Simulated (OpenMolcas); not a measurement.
# A workflow on As4 (arsenic tetramer)

We compute the energy (HF/ANO-S-VDZ), then the excited states (CIS(60,52)/ANO-S-VDZ) of As4 (arsenic tetramer). 

The calculation is run with OpenMolcas 26.06.

## 1. The molecule

As4 has 4 atoms, charge 0, and is taken as a singlet. As SMILES, `[As]12[As]3[As]1[As]23`. Geometry: relaxed at PBE0-D4/def2-TZVP.

Bond lengths: As1–As2 2.424 Å, As1–As3 2.424 Å, As2–As3 2.424 Å, As1–As4 2.424 Å, As2–As4 2.424 Å, As3–As4 2.424 Å. Some angles: As1–As2–As3 60.0°, As1–As2–As4 60.0°, As3–As2–As4 60.0°, As2–As1–As3 60.0°, As2–As1–As4 60.0°, As3–As1–As4 60.0°, As1–As3–As2 60.0°, As1–As3–As4 60.0°, As2–As3–As4 60.0°, As1–As4–As2 60.0°.

## 2. A single-point energy at HF/ANO-S-VDZ (RICD fitting) (run 1)

step1.inp

```
>>> EXPORT MOLCAS_PRINT=2
&GATEWAY
Coord
4
bohr
As     0.77144290    -1.96079872     1.85221506
As    -0.46294511     2.42115491     1.33951347
As    -2.34936421    -0.81386725    -1.29948907
As     2.04084752     0.35351107    -1.89222056
Basis
ANO-S-VDZ
Group
NoSym
RICD
&SEWARD
&SCF
PrOrbitals
1 2
```

Command:

```console
$ export MOLCAS_MEM=1860
$ pymolcas step1.inp > step1.log
```

What it wrote:

```text
--- Start Module: gateway ---
[...]
--- Stop Module: gateway /rc=_RC_ALL_IS_WELL_ ---
[...]
--- Start Module: seward ---
[...]
      Basis functions           88
--- Stop Module: seward /rc=_RC_ALL_IS_WELL_ ---
[...]
--- Start Module: scf ---
[...]
       Convergence after   9 Iterations
[...]
::    Total SCF energy                              -8936.8259369713
[...]
      Total spin, S                                     0.0000000000
[...]
      Total electronic charge=  132.000000
      Total            charge=   -0.000000
[...]
      Dipole Moment (debye):
      Origin of the operator (angstrom)=   -0.0000    0.0000    0.0000
                   X= -1.5401E-07               Y=  1.3999E-05               Z=  1.7293E-06           Total=  1.4107E-05
      Quadrupole Moment (debye*angstrom):
[...]
--- Stop Module: scf /rc=_RC_ALL_IS_WELL_ ---
[...]
```

Run time: 10 s. Hardware: 1 thread of Intel Xeon Platinum 8259CL at 2.50GHz (Skylake/Cascade Lake), shared host; peak memory 0.14 GiB.

## 3. The excited states at CIS(60,52)/ANO-S-VDZ (RICD fitting) (run 2)

step2.input

```
* As4 CI singles
&GATEWAY
COORD
4
bohr
As     0.77144290    -1.96079872     1.85221506
As    -0.46294511     2.42115491     1.33951347
As    -2.34936421    -0.81386725    -1.29948907
As     2.04084752     0.35351107    -1.89222056
BASIS
ANO-S-VDZ
GROUP
NoSym
RICD
&SEWARD
&RASSCF
FILEORB
$CurrDir/step1.ScfOrb
SPIN
1
NACTEL
60 1 1
INACTIVE
36
RAS1
30
RAS2
0
RAS3
22
CIROOT
3 3 1
ORBLISTING
Nothing
CIONLY
```

Command:

```console
$ export MOLCAS_MEM=1860
$ pymolcas step2.input > step2.log
```

What it wrote:

```text
--- Start Module: gateway ---

                                              &GATEWAY

                       available to each process: 1.9 GB of memory, 1 thread

++    Symmetry information:
      ---------------------

                    Character Table for C1

                             E
                    a        1  x, y, xy, Rz, z, xz, Ry, yz, Rx, I
--

++    Basis set information:
      ----------------------

      Basis set label: AS.ANO-S...5S4P1D.

      Electronic valence basis set:
      ------------------
      Associated Effective Charge  33.000000 au
      Associated Actual Charge     33.000000 au
      Nuclear Model: Point charge

      Shell  nPrim  nBasis  Cartesian Spherical Contaminant
         s      17       5        X
         p      15       4        X
         d       9       1                 X
--

++    Molecular structure info:
      -------------------------

                    ************************************************
                    **** Cartesian Coordinates / bohr, angstrom ****
                    ************************************************

     Center  Label                x              y              z                     x              y              z
[... 136 lines left out ...]
 ?mma_allo_?D: error: out-of-memory
[... 4 lines left out ...]
--- Stop Module: rasscf /rc=-6 ---

.########################.
.# Non-zero return code #.
.########################.

    Timing: Wall=6.80 User=6.33 System=0.42
```

Wall time 7.2 s (1 thread of Intel Xeon Platinum 8259CL at 2.50GHz (Skylake/Cascade Lake), shared host); peak memory 0.14 GiB.

The run ended with an error.

## 4. Summary of results

| quantity | value |
| --- | --- |
| run 1, HF/ANO-S-VDZ: total energy | -8936.82594 Eh |
| run 1, HF/ANO-S-VDZ: dipole moment | 0.00 D |
| run 1, HF/ANO-S-VDZ: HOMO energy | -9.45 eV |
| run 1, HF/ANO-S-VDZ: LUMO energy | 1.06 eV |
| run 1, HF/ANO-S-VDZ: HOMO–LUMO gap | 10.51 eV |
| run 2, CIS(60,52)/ANO-S-VDZ | no result (crashed) |

**Reading.** 1 of the 2 runs did not end normally.
